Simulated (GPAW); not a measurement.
Runs of GPAW 26.7.0 on Ba2Tl5V3O12. Symmetry: P-3m1, No. 164, trigonal system. The conventional cell has a = 8.154 Å, b = 8.154 Å, c = 6.921 Å, α = 90.00°, β = 90.00°, γ = 120.00°. Ba (site symmetry 3m) is surrounded by 6 O at 2.80 Å. Around V (site symmetry 2/m) lie 4 O at 1.82 Å. Tl (site symmetry 2/m) is surrounded by 4 O at 2.53 Å. Tl (site symmetry 3m) has 6 O at 2.73 Å and 3 V at 2.82 Å and 3 Tl at 3.03 Å as nearest neighbours. O (site symmetry 1) has 1 V at 1.82 Å as nearest neighbours. The cell was built by a generator and needn't be a form met in nature.

| task | level | potentials or basis | U | cell | older calculator (legacy_gpaw) | band path | band points | optimizer | fmax | gap on the mesh (eV) | pressure (GPa) | moment (μB) | largest force (eV/Å) |
| --- | --- | --- | --- | --- | --- | --- | --- | --- | --- | --- | --- | --- | --- |
| atomic charges | PBE | GPAW PAW data sets (gpaw-data 1.2.1), pw | - | as given | yes | - | - | - | - | none | 0.7 | 0.00 | 0.22 |
| band structure | SCAN | GPAW PAW data sets (gpaw-data 1.2.1), pw | - | as given | - | GMKGALHA,LM,KH | 60 | - | - | - | -2.8 | (a) | 0.22 |
| relaxation of cell and atoms | PBE | GPAW PAW data sets (gpaw-data 1.2.1), pw | - | relaxed | - | - | - | BFGS | 0.02 eV/Å | none | -0.1 | 0.00 | 0.02 |
| band structure | BLYP | PAW data sets generated in the run's folder for this functional, pw | - | as given | - | GMKGALHA,LM,KH | 60 | - | - | - | 3.4 | 0.00 | (b) |
| band structure | PBE+U | GPAW PAW data sets (gpaw-data 1.2.1), pw | V d U = 2 eV | as given | - | GMKGALHA,LM,KH | 80 | - | - | - | 1.0 | 0.00 | 0.32 |

Alike in all rows: spin collinear, ferromagnetic start; k mesh 3 × 3 × 3; cutoff (eV) 800; smearing fermi-dirac 0.05 eV.

Task: Estimate the missing entries.

Result: (a) 0.51; (b) 0.16.

Caveats: semilocal functionals often make such compounds metallic where correlation or magnetic order opens a gap, which also shifts bond lengths (some runs); spin-orbit coupling is left out, which moves the levels of the heavy elements (some runs); the PAW data sets were made with another functional, which shifts forces and pressure a little (some runs); each step starts from the last one's moments, so a moment once lost doesn't come back (some runs); the real-space grid changes only in steps as the cell moves (some runs).

A k mesh can miss the band edges, and the runs leave out spin-orbit coupling on Ba, Tl.

A gap of «none» marks a metal or a gap under the smearing width.

Timing: 5 timed runs behind this (inputs of 22 atoms) took 8.3 to 60 min of wall time each (median 41 min), on 8 MPI ranks of various AMD EPYC, Arm Neoverse and Intel Xeon processors. Of these: BLYP band structure, 25 min; SCAN band structure, 41 min; PBE+U band structure, 44 min; PBE cell relaxation, 60 min. The times give a sense of scale, and aren't a controlled comparison. The hosts were shared with other jobs, which can slow a run.
